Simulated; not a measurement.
# Y4I: one candidate of a structure search

Aim: relax a trial structure of Y4I and see where it ends.

Method: DFT PBE, scalar-relativistic, plane waves, PAW.

### 1 The system as given

The structure is cubic, space group P-43m (No. 215). The conventional cell has a = 6.290 Å, b = 6.290 Å, c = 6.290 Å, α = 90.00°, β = 90.00°, γ = 90.00°. Y (site symmetry 3m) is surrounded by 1 I at 2.72 Å. I (site symmetry -43m) has 4 Y at 2.72 Å as nearest neighbours.

Structure file:

```cif
data_structure
_symmetry_space_group_name_H-M 'P-43m'
_symmetry_Int_Tables_number 215
_cell_length_a 6.2900
_cell_length_b 6.2900
_cell_length_c 6.2900
_cell_angle_alpha 90.000
_cell_angle_beta 90.000
_cell_angle_gamma 90.000
_cell_volume 248.86
loop_
_atom_site_label
_atom_site_type_symbol
_atom_site_symmetry_multiplicity
_atom_site_Wyckoff_symbol
_atom_site_fract_x
_atom_site_fract_y
_atom_site_fract_z
_atom_site_occupancy
Y1 Y 4 e 0.25000 0.25000 0.25000 1
I1 I 1 a 0.00000 0.00000 0.00000 1
```

Recipe of the guess: ordered vacancies on the anion sites of cuprite (P-43m, No. 215). Its size is a rough estimate.

### 2 A first look at the guess

Input file input.yaml:

```yaml
crystal:
  lattice:
    - [6.28999723, 0.0, 0.0]
    - [0.0, 6.28999723, 0.0]
    - [0.0, 0.0, 6.28999723]
  atoms:
    - { symbol: "Y", position: [0.25, 0.25, 0.25] }
    - { symbol: "Y", position: [0.75, 0.75, 0.25] }
    - { symbol: "Y", position: [0.75, 0.25, 0.75] }
    - { symbol: "Y", position: [0.25, 0.75, 0.75] }
    - { symbol: I, position: [0.0, 0.0, 0.0] }
basis:
  ecutwfc: 420
kpoints:
  mp_grid: { grid: [4, 4, 4] }
hamiltonian:
  xc: pbe
scf:
  occupations: { method: gaussian, width: 0.1 }
  lower_state_search: "off"
output:
  forces: true
  stress: true
  eigenvalues: true
```

Started as:

```
> dft run input.yaml --threads 1 --pin off --max-ram 2048MiB --backend cpu --events-out ev --progress --plain --runs-dir out
```

Output (excerpt; [...] marks lines left out):

```text
[...]
SCF converged after 7 iterations
Free energy (F): -22903.533551 eV
[...]
E sigma→0 (E₀):  -22903.511874 eV
Entropy (-TS):   -0.043353 eV (-8.671 meV/atom)
Fermi energy:    5.615958 eV
[...]
--- Forces (eV/Å), atoms counted from 1 ---
  atom   1  Y      1.39961512     1.39961512     1.39961512
  atom   2  Y     -1.39961512    -1.39961512     1.39961512
  atom   3  Y     -1.39961512     1.39961512    -1.39961512
  atom   4  Y      1.39961512    -1.39961512    -1.39961512
  atom   5  I      0.00000000    -0.00000000     0.00000000
[...]
--- Stress (GPa, compression-positive) ---
       -1.761646       0.000000      -0.000000
       -0.000000      -1.761646       0.000000
        0.000000       0.000000      -1.761646
  P = ⅓ Tr σ = -1.7616 GPa (-17.616 kbar)
--- Band table (eV; the first three rows and the last of 10) ---
[...]
```

Wall time 7.4 s (1 thread of Arm Neoverse V1, shared host); peak memory 0.41 GiB.

The probe gives pressure -1.8 GPa, largest force 2.42 eV/Å, gap on this mesh none (metal). A guess like this is first relaxed loosely on the coarse mesh.

[end of part 1 of 3]
